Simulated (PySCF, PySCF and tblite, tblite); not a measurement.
**C5H10O2Si: a path driven as a shift of bonds, and NMR exchange**

Aim: the barrier and rate of a shift of bonds in C5H10O2Si (`CC(=O)/C=C(/C)O[SiH3]`), and what it does to NMR lines.

Computed with tblite 0.8.0 (tight binding) and PySCF 2.14.0 (DFT, with response routines of our own); each step states its level. Atoms count from 0 throughout.

## (1) The molecule as given

18 atoms, charge 0, multiplicity 1; geometry from: force field or distance geometry start.

Bonds of the start (Å): C0–C1 1.51, C0–H10 1.10, C0–H8 1.11, C0–H9 1.08, C1–C3 1.47, C1–O2 1.29, C3–C4 1.35, C3–H11 1.07, C4–C5 1.51, C4–O6 1.36, C5–H12 1.11, C5–H13 1.11, C5–H14 1.10, O6–Si7 1.70, Si7–H15 1.48, Si7–H16 1.49, Si7–H17 1.48.

## (2) GFN2-xTB relaxation, start minimum

What the job is given:

```
{"job": {"xc": "GFN2-xTB", "basis": "xTB", "kind": "relax"}, "charge": 0, "multiplicity": 1}
C      2.944700    -0.373400    -0.391100
C      1.508600    -0.393100     0.090000
O      1.095100    -1.428200     0.733800
C      0.619600     0.749100    -0.149800
C     -0.648700     0.699100     0.310700
C     -1.456200     1.935400    -0.015900
O     -1.151600    -0.368300     0.977600
Si    -1.978000    -1.728400     0.391100
H      3.182900     0.668900    -0.694700
H      3.092400    -1.031200    -1.233600
H      3.634200    -0.595700     0.438600
H      0.986600     1.609900    -0.677200
H     -2.491700     1.711200     0.323600
H     -1.040700     2.800200     0.542200
H     -1.431300     2.159600    -1.095100
H     -1.132900    -2.692600    -0.338500
H     -2.971900    -1.244600    -0.613500
H     -2.769800    -2.471800     1.390000
```

The run is started by

```
$ OMP_NUM_THREADS=1 python ens_run.py task.json out
```

This one command runs the whole study; its stages follow in the order run.

Standard output:

```text
step      E/eV     max force
  0    -698.56613    4.030
  1    -698.79681    3.524
  2    -698.92330    1.020
  3    -699.00358    0.809
  4    -699.09719    0.792
  5    -699.12329    0.524
  6    -699.17283    0.574
  7    -699.20733    0.635
  8    -699.23225    0.373
  9    -699.24409    0.236
 10    -699.25405    0.270
 11    -699.26107    0.351
 12    -699.26827    0.258
 13    -699.27353    0.190
 14    -699.27721    0.155
 15    -699.27979    0.135
 16    -699.28192    0.124
 17    -699.28389    0.144
 18    -699.28554    0.149
 19    -699.28655    0.084
 20    -699.28712    0.048
 21    -699.28762    0.077
 22    -699.28830    0.117
 23    -699.28921    0.121
 24    -699.29024    0.081
 25    -699.29123    0.086
 26    -699.29225    0.092
 27    -699.29343    0.135
 28    -699.29483    0.134
 29    -699.29644    0.088
 30    -699.29821    0.107
 31    -699.30009    0.125
 32    -699.30191    0.119
 33    -699.30356    0.100
 34    -699.30498    0.089
 35    -699.30606    0.070
 36    -699.30681    0.062
 37    -699.30735    0.063
 38    -699.30781    0.048
 39    -699.30826    0.055
 40    -699.30874    0.059
 41    -699.30923    0.049
 42    -699.30967    0.045
 43    -699.31010    0.057
 44    -699.31071    0.088
 45    -699.31172    0.112
 46    -699.31330    0.114
 47    -699.31522    0.108
 48    -699.31718    0.101
 49    -699.31882    0.118
 50    -699.32020    0.131
 51    -699.32222    0.107
 52    -699.32544    0.124
 53    -699.32737    0.152
 54    -699.33043    0.168
 55    -699.33395    0.136
 56    -699.33829    0.149
 57    -699.34168    0.213
 58    -699.34565    0.198
 59    -699.34992    0.151
 60    -699.35511    0.142
 61    -699.36396    0.231
 62    -699.37625    0.320
 63    -699.38858    0.260
 64    -699.39221    0.338
 65    -699.40487    0.268
 66    -699.41111    0.208
 67    -699.42552    0.234
 68    -699.44098    0.401
 69    -699.46009    0.427
 70    -699.48013    0.297
 71    -699.48886    0.197
 72    -699.49212    0.176
 73    -699.49563    0.127
 74    -699.49904    0.125
 75    -699.50189    0.146
 76    -699.50449    0.108
 77    -699.50683    0.098
 78    -699.50815    0.095
 79    -699.51001    0.078
 80    -699.51155    0.081
 81    -699.51323    0.095
 82    -699.51522    0.141
 83    -699.51800    0.161
 84    -699.52149    0.150
 85    -699.52551    0.143
 86    -699.52931    0.138
 87    -699.53225    0.117
 88    -699.53405    0.088
 89    -699.53506    0.070
 90    -699.53591    0.093
 91    -699.53689    0.098
 92    -699.53812    0.104
 93    -699.53954    0.103
 94    -699.54112    0.120
 95    -699.54275    0.142
 96    -699.54422    0.096
 97    -699.54505    0.074
 98    -699.54579    0.068
 99    -699.54627    0.067
100    -699.54658    0.064
101    -699.54676    0.033
102    -699.54690    0.023
103    -699.54703    0.028
104    -699.54716    0.038
105    -699.54730    0.033
106    -699.54745    0.024
107    -699.54760    0.029
108    -699.54780    0.040
109    -699.54805    0.053
110    -699.54836    0.050
111    -699.54866    0.033
112    -699.54889    0.031
113    -699.54907    0.031
114    -699.54926    0.036
115    -699.54955    0.039
116    -699.54993    0.043
117    -699.55030    0.043
118    -699.55064    0.045
119    -699.55097    0.052
120    -699.55134    0.050
121    -699.55171    0.050
122    -699.55203    0.048
123    -699.55229    0.048
124    -699.55259    0.036
125    -699.55298    0.032
126    -699.55338    0.052
127    -699.55376    0.070
128    -699.55407    0.076
129    -699.55433    0.061
130    -699.55468    0.038
131    -699.55502    0.037
132    -699.55521    0.034
133    -699.55566    0.042
134    -699.55611    0.052
135    -699.55672    0.054
136    -699.55736    0.072
137    -699.55799    0.073
138    -699.55817    0.179
139    -699.55934    0.086
140    -699.56037    0.071
141    -699.56272    0.077
142    -699.56371    0.113
143    -699.56464    0.071
144    -699.56542    0.046
145    -699.56571    0.042
146    -699.56589    0.039
147    -699.56604    0.044
148    -699.56620    0.032
149    -699.56631    0.030
150    -699.56640    0.030
151    -699.56648    0.035
152    -699.56657    0.029
153    -699.56667    0.039
154    -699.56678    0.040
155    -699.56690    0.032
156    -699.56710    0.036
157    -699.56724    0.037
158    -699.56746    0.036
159    -699.56764    0.025
160    -699.56776    0.037
161    -699.56788    0.028
162    -699.56798    0.021
163    -699.56815    0.026
164    -699.56824    0.017
165    -699.56833    0.019
166    -699.56838    0.014
167    -699.56842    0.016
168    -699.56846    0.012
169    -699.56850    0.013
170    -699.56851    0.011
171    -699.56853    0.008
172    -699.56854    0.008
173    -699.56855    0.008
174    -699.56856    0.006
175    -699.56857    0.006
176    -699.56858    0.006
177    -699.56859    0.009
178    -699.56861    0.011
179    -699.56863    0.011
180    -699.56866    0.013
181    -699.56869    0.014
182    -699.56874    0.016
183    -699.56879    0.015
184    -699.56883    0.013
185    -699.56888    0.017
186    -699.56892    0.017
187    -699.56897    0.018
188    -699.56903    0.018
189    -699.56908    0.020
190    -699.56917    0.026
191    -699.56930    0.034
192    -699.56950    0.041
193    -699.56972    0.038
194    -699.56991    0.043
195    -699.56982    0.060
196    -699.57009    0.020
197    -699.57015    0.026
198    -699.57026    0.027
199    -699.57030    0.025
200    -699.57037    0.016
201    -699.57040    0.022
202    -699.57044    0.013
203    -699.57046    0.015
204    -699.57049    0.010
205    -699.57050    0.012
206    -699.57051    0.009
207    -699.57052    0.009
208    -699.57054    0.009
209    -699.57055    0.006
210    -699.57055    0.004
211    -699.57056    0.006
212    -699.57057    0.006
213    -699.57057    0.005
214    -699.57058    0.004
215    -699.57058    0.005
216    -699.57059    0.005
217    -699.57059    0.006
218    -699.57060    0.008
219    -699.57061    0.009
220    -699.57063    0.009
221    -699.57065    0.012
222    -699.57067    0.014
223    -699.57069    0.013
224    -699.57071    0.016
225    -699.57073    0.012
226    -699.57076    0.014
227    -699.57078    0.016
228    -699.57083    0.020
229    -699.57089    0.021
230    -699.57099    0.023
231    -699.57108    0.025
232    -699.57100    0.070
233    -699.57120    0.024
234    -699.57124    0.014
235    -699.57127    0.011
236    -699.57131    0.014
237    -699.57134    0.011
238    -699.57135    0.009
239    -699.57137    0.009
240    -699.57138    0.005
241    -699.57138    0.005
242    -699.57138    0.003
243    -699.57138    0.003
244    -699.57139    0.002
```

Gain 1.005 eV; displacement 0.86 Å root mean square.

## (3) Relaxed scan, to the middle

What the job is given:

```
{"job": {"xc": "GFN2-xTB", "basis": "xTB", "coordinate": [["d", [7, 6], 1], ["d", [7, 2], -1]], "kind": "drive"}, "charge": 0, "multiplicity": 1}
C      2.781995    -0.432999    -0.053175
C      1.276868    -0.539069     0.016856
O      0.743926    -1.632474     0.175016
C      0.558883     0.694450    -0.112956
C     -0.796304     0.792052    -0.074475
C     -1.472652     2.126618    -0.217598
O     -1.637228    -0.190972     0.082340
Si    -1.612814    -1.846034     0.301218
H      3.140590     0.222109     0.738019
H      3.074687    -0.002804    -1.008722
H      3.229895    -1.416779     0.056502
H      1.136263     1.594276    -0.248576
H     -2.064913     2.325685     0.674198
H     -0.754072     2.926440    -0.363082
H     -2.158838     2.093202    -1.062217
H     -1.238166    -2.560996    -0.908337
H     -3.085414    -1.917805     0.374199
H     -1.131466    -2.228584     1.619132
```

Standard output:

```text
point  coordinate     E/eV
  0     -0.532     -699.56000
  1     -0.362     -699.52978
  2     -0.192     -699.48371
  3     -0.025     -699.41577
```

The highest point is number 3, 3.3 kcal/mol above the first.

## (4) Relaxed scan, from the middle, back

What the job is given:

```
{"job": {"xc": "GFN2-xTB", "basis": "xTB", "coordinate": [["d", [7, 6], 1], ["d", [7, 2], -1]], "kind": "drive"}, "charge": 0, "multiplicity": 1}
C      2.661865    -0.538054    -0.040363
C      1.160957    -0.472645     0.007287
O      0.520535    -1.542410     0.157705
C      0.530826     0.769708    -0.119388
C     -0.848600     0.861623    -0.087314
C     -1.508386     2.205281    -0.226634
O     -1.639101    -0.125132     0.054267
Si    -1.277825    -1.882532     0.290857
H      3.083630     0.070291     0.757297
H      3.018402    -0.139690    -0.988289
H      2.994392    -1.566101     0.070681
H      1.127872     1.656085    -0.247023
H     -2.092911     2.409967     0.669258
H     -0.778377     2.994958    -0.375125
H     -2.200996     2.180290    -1.066427
H     -1.075066    -2.603778    -0.971848
H     -2.762653    -2.034525     0.390390
H     -0.943516    -2.241629     1.676164
```

Standard output:

```text
point  coordinate     E/eV
  0     -0.129     -699.46184
  1     -0.210     -699.49014
  2     -0.290     -699.51258
  3     -0.373     -699.53273
  4     -0.456     -699.54849
  5     -0.538     -699.56076
  6     -0.619     -699.56832
  7     -0.699     -699.57028
```

## (5) Relaxed scan, from the middle, on

job is that of step 4.

Standard output:

```text
point  coordinate     E/eV
  0      0.036     -699.38311
  1      0.126     -699.33195
  2      0.254     -699.49322
  3      0.343     -699.51529
  4      0.433     -699.52684
  5      0.522     -699.53491
  6      0.612     -699.55829
  7      0.700     -699.56015
```

The highest point is number 1, 1.2 kcal/mol above the first.

## (6) Nudged elastic band, leg 1

What the job is given:

```
{"job": {"xc": "GFN2-xTB", "basis": "xTB", "kind": "neb"}, "charge": 0, "multiplicity": 1}
C      2.777153    -0.435621    -0.064053
C      1.271699    -0.542313    -0.003020
O      0.737779    -1.638658     0.130085
C      0.554400     0.693458    -0.113172
C     -0.801072     0.790580    -0.080930
C     -1.475901     2.126801    -0.215416
O     -1.642579    -0.193815     0.063378
Si    -1.614389    -1.845420     0.308576
H      3.131922     0.199103     0.745359
H      3.074935     0.018321    -1.006900
H      3.224309    -1.422005     0.023339
H      1.132123     1.595180    -0.234244
H     -2.054931     2.328508     0.684537
H     -0.756792     2.924373    -0.370693
H     -2.173955     2.094508    -1.050255
H     -1.269721    -2.575226    -0.900554
H     -3.084785    -1.913998     0.421160
H     -1.103077    -2.211257     1.620392
```

Standard output:

```text
image   E - E0 / eV
  0       0.0000
  1       0.0443
  2       0.1340
  3       0.0512
  4       0.0158
  5       0.0073
  6      -0.0000
```

The highest point is number 2, 3.1 kcal/mol above the first.

## (7) Saddle search, leg 1

What the job is given:

```
{"job": {"xc": "GFN2-xTB", "basis": "xTB", "kind": "saddle"}, "charge": 0, "multiplicity": 1}
C      2.653176    -0.527990     0.070798
C      1.155188    -0.462510    -0.042940
O      0.525629    -1.558681    -0.115129
C      0.523044     0.777235    -0.082528
C     -0.852125     0.847021    -0.256184
C     -1.551944     2.175964    -0.302367
O     -1.581805    -0.187754    -0.366249
Si    -1.227139    -1.831802     0.267704
H      2.999367     0.082829     0.901501
H      3.101739    -0.142271    -0.843393
H      2.968168    -1.557927     0.213736
H      1.108100     1.676656    -0.001812
H     -2.041716     2.342589     0.657124
H     -0.855585     2.987356    -0.489558
H     -2.325500     2.162061    -1.066865
H     -1.535913    -2.563075    -0.947167
H     -2.447902    -1.539184     1.073637
H     -0.614782    -2.680517     1.329691
```

Standard output:

```text
step      E/eV     max force
  0    -699.43729   0.0234
  1    -699.43749   0.1363
  2    -699.43784   0.0440
  3    -699.43812   0.0224
  4    -699.43816   0.0882
  5    -699.43827   0.0124
  6    -699.43856   0.0160
  7    -699.43871   0.0399
  8    -699.43867   0.0064
  9    -699.43877   0.0112
 10    -699.43890   0.0103
 11    -699.43909   0.0099
 12    -699.43922   0.0230
 13    -699.43939   0.0233
 14    -699.43955   0.0214
 15    -699.43959   0.0585
 16    -699.43965   0.0075
 17    -699.43973   0.0137
 18    -699.43982   0.0125
 19    -699.43993   0.0168
 20    -699.44004   0.0169
 21    -699.44015   0.0137
 22    -699.44022   0.0261
 23    -699.44029   0.0132
 24    -699.43994   0.0985
 25    -699.44032   0.0095
 26    -699.44037   0.0137
 27    -699.44037   0.0314
 28    -699.44036   0.0410
 29    -699.44043   0.0073
 30    -699.44044   0.0035
lowest wavenumbers (cm-1): -184.4 41.5 46.0 137.4 139.5 147.9
```

Point group Cs; 1 imaginary mode, 184i cm⁻¹, carried by H16, H17, Si7. Steps downhill from it reached both ends.

## (8) DFT refinement, start: PBE0-D3(BJ)/def2-SVP

What the job is given:

```
{"job": {"xc": "PBE0", "basis": "def2-SVP", "kind": "refine"}, "charge": 0, "multiplicity": 1}
C      2.781995    -0.432999    -0.053175
C      1.276868    -0.539069     0.016856
O      0.743926    -1.632474     0.175016
C      0.558883     0.694450    -0.112956
C     -0.796304     0.792052    -0.074475
C     -1.472652     2.126618    -0.217598
O     -1.637228    -0.190972     0.082340
Si    -1.612814    -1.846034     0.301218
H      3.140590     0.222109     0.738019
H      3.074687    -0.002804    -1.008722
H      3.229895    -1.416779     0.056502
H      1.136263     1.594276    -0.248576
H     -2.064913     2.325685     0.674198
H     -0.754072     2.926440    -0.363082
H     -2.158838     2.093202    -1.062217
H     -1.238166    -2.560996    -0.908337
H     -3.085414    -1.917805     0.374199
H     -1.131466    -2.228584     1.619132
```

Standard output:

```text
step      E/eV     max force
  0    -17296.99751   1.2607
  1    -17297.14113   0.1922
  2    -17297.15017   0.1567
  3    -17297.15159   0.1052
  4    -17297.15254   0.0605
  5    -17297.15274   0.0381
  6    -17297.15289   0.0593
  7    -17297.15316   0.0214
  8    -17297.15320   0.0112
```

Run time: 1.9 min. Hardware: 1 thread of AMD EPYC 9R45, shared host; peak memory 0.8 GiB.

Gain 0.156 eV; displacement 0.08 Å root mean square.

DFT refinement, saddle of leg 1: PBE0-D3(BJ)/def2-SVP:

What the job is given:

```
{"job": {"xc": "PBE0", "basis": "def2-SVP", "kind": "refine"}, "charge": 0, "multiplicity": 1}
C      2.642409    -0.522701     0.117353
C      1.149036    -0.455910    -0.045499
O      0.522050    -1.555482    -0.124706
C      0.513423     0.779019    -0.095724
C     -0.863869     0.842765    -0.269415
C     -1.548964     2.179057    -0.345103
O     -1.593396    -0.190803    -0.360787
Si    -1.219015    -1.845232     0.262562
H      2.906071    -0.261304     1.141676
H      3.132483     0.182392    -0.549408
H      2.990730    -1.531408    -0.087438
H      1.090068     1.684689    -0.022558
H     -1.633885     2.596006     0.658136
H     -0.975173     2.872579    -0.954314
H     -2.547516     2.058655    -0.756585
H     -1.544124    -2.558047    -0.959130
H     -2.419677    -1.548529     1.095701
H     -0.600648    -2.725747     1.295238
```

Standard output:

```text
step      E/eV     max force
  0    -17296.71714   1.1785
  1    -17296.90650   0.4677
  2    -17296.95119   0.3873
  3    -17296.95818   0.2123
  4    -17296.95546   0.5613
  5    -17296.96566   0.1579
  6    -17296.96711   0.1140
  7    -17296.96854   0.1706
  8    -17296.97154   0.2293
  9    -17296.97445   0.4122
 10    -17296.97573   0.1427
 11    -17296.98035   0.1483
 12    -17296.98533   0.0876
 13    -17296.99259   0.1610
 14    -17296.98881   0.0735
 15    -17296.99517   0.0936
 16    -17296.99564   0.1607
 17    -17296.99429   0.0770
 18    -17296.99514   0.0989
 19    -17296.99409   0.0796
 20    -17296.98998   0.0963
 21    -17296.98844   0.0698
 22    -17296.98773   0.1418
 23    -17296.98727   0.0591
 24    -17296.98557   0.0528
```

Run time: 5.3 min. Hardware: 1 thread of AMD EPYC 9R45, shared host; peak memory 0.8 GiB.

Diagnosis: The run ended before it met its thresholds. Numbers from the part that failed are no properties of the molecule.

## (9) Shieldings, start: PBE/pcSseg-1 in chloroform

What the job is given:

```
{"job": {"kind": "nmr", "xc": "PBE", "basis": "pcSseg-1", "solvent": "chloroform", "pop": false}, "charge": 0, "multiplicity": 1}
C      2.781995    -0.432999    -0.053175
C      1.276868    -0.539069     0.016856
O      0.743926    -1.632474     0.175016
C      0.558883     0.694450    -0.112956
C     -0.796304     0.792052    -0.074475
C     -1.472652     2.126618    -0.217598
O     -1.637228    -0.190972     0.082340
Si    -1.612814    -1.846034     0.301218
H      3.140590     0.222109     0.738019
H      3.074687    -0.002804    -1.008722
H      3.229895    -1.416779     0.056502
H      1.136263     1.594276    -0.248576
H     -2.064913     2.325685     0.674198
H     -0.754072     2.926440    -0.363082
H     -2.158838     2.093202    -1.062217
H     -1.238166    -2.560996    -0.908337
H     -3.085414    -1.917805     0.374199
H     -1.131466    -2.228584     1.619132
```

Standard output:

```text
coarse grid: 15432 points
cycle   1  E = -635.5790546027  dE =  1.014e+00  |g| = 1.083e+00  |ddm| = 3.892e+00
cycle   2  E = -634.6630959756  dE =  9.160e-01  |g| = 2.338e+00  |ddm| = 3.279e+00
cycle   3  E = -635.7393842951  dE = -1.076e+00  |g| = 5.454e-01  |ddm| = 2.785e+00
cycle   4  E = -635.8016465389  dE = -6.226e-02  |g| = 1.263e-01  |ddm| = 5.409e-01
cycle   5  E = -635.8022303201  dE = -5.838e-04  |g| = 1.063e-01  |ddm| = 1.727e-01
cycle   6  E = -635.8045215166  dE = -2.291e-03  |g| = 2.212e-02  |ddm| = 1.088e-01
cycle   7  E = -635.8046236369  dE = -1.021e-04  |g| = 1.058e-02  |ddm| = 2.719e-02
cycle   8  E = -635.8046507141  dE = -2.708e-05  |g| = 1.741e-03  |ddm| = 8.775e-03
cycle   9  E = -635.8046514212  dE = -7.071e-07  |g| = 6.343e-04  |ddm| = 2.106e-03
final grid: 144104 points
cycle  10  E = -635.8942977151  dE =  7.117e-06  |g| = 2.266e-02  |ddm| = 5.058e-02
cycle  11  E = -635.8938073678  dE =  4.903e-04  |g| = 5.517e-02  |ddm| = 5.704e-02
cycle  12  E = -635.8943869365  dE = -5.796e-04  |g| = 7.475e-03  |ddm| = 4.714e-02
cycle  13  E = -635.8943981557  dE = -1.122e-05  |g| = 1.591e-03  |ddm| = 7.094e-03
cycle  14  E = -635.8943986216  dE = -4.660e-07  |g| = 4.775e-04  |ddm| = 1.666e-03
cycle  15  E = -635.8943986676  dE = -4.595e-08  |g| = 1.859e-04  |ddm| = 5.688e-04
cycle  16  E = -635.8943986761  dE = -8.532e-09  |g| = 4.476e-05  |ddm| = 1.945e-04
cycle  17  E = -635.8943986766  dE = -5.111e-10  |g| = 1.075e-05  |ddm| = 4.983e-05
converged SCF energy = -635.8943986766

GIAO shielding tensors (ppm)
atom      isotropic    diamagn.    paramagn.     s11        s22        s33       span
  0 C      149.897     252.251    -102.354    125.287    136.788    187.617     62.330
  1 C      -15.917     251.110    -267.028    -84.420    -61.761     98.430    182.850
  2 O     -160.945     408.908    -569.853   -509.605   -263.574    290.343    799.948
  3 C       76.701     263.180    -186.480    -23.313    119.077    134.338    157.650
  4 C        3.389     251.748    -248.359    -91.320      5.820     95.667    186.987
  5 C      153.365     250.094     -96.729    130.953    142.601    186.540     55.587
  6 O      174.566     398.118    -223.553     46.254    120.106    357.336    311.082
  7 Si     396.258     878.957    -482.699    332.216    386.036    470.523    138.308
  8 H       29.229      29.631      -0.402     26.233     28.708     32.746      6.513
  9 H       29.228      29.614      -0.386     26.236     28.698     32.751      6.516
 10 H       30.091      29.113       0.978     27.158     28.593     34.521      7.362
 11 H       25.957      36.773     -10.816     22.422     24.109     31.341      8.919
 12 H       29.483      28.494       0.988     26.393     27.810     34.245      7.851
 13 H       29.913      30.159      -0.246     26.104     29.358     34.278      8.174
 14 H       29.513      28.499       1.014     26.382     27.893     34.265      7.882
 15 H       25.853      30.137      -4.284     22.469     25.505     29.585      7.116
 16 H       26.687      29.145      -2.457     22.851     26.282     30.928      8.077
 17 H       25.856      30.150      -4.293     22.470     25.532     29.567      7.098
```

It took 17 s on 1 thread of AMD EPYC 9R45, shared host; peak memory 0.84 GiB.

This run: HOMO -5.98 eV, LUMO -2.34 eV; dipole 4.12 D.

(Continued in part 2 of 2.)
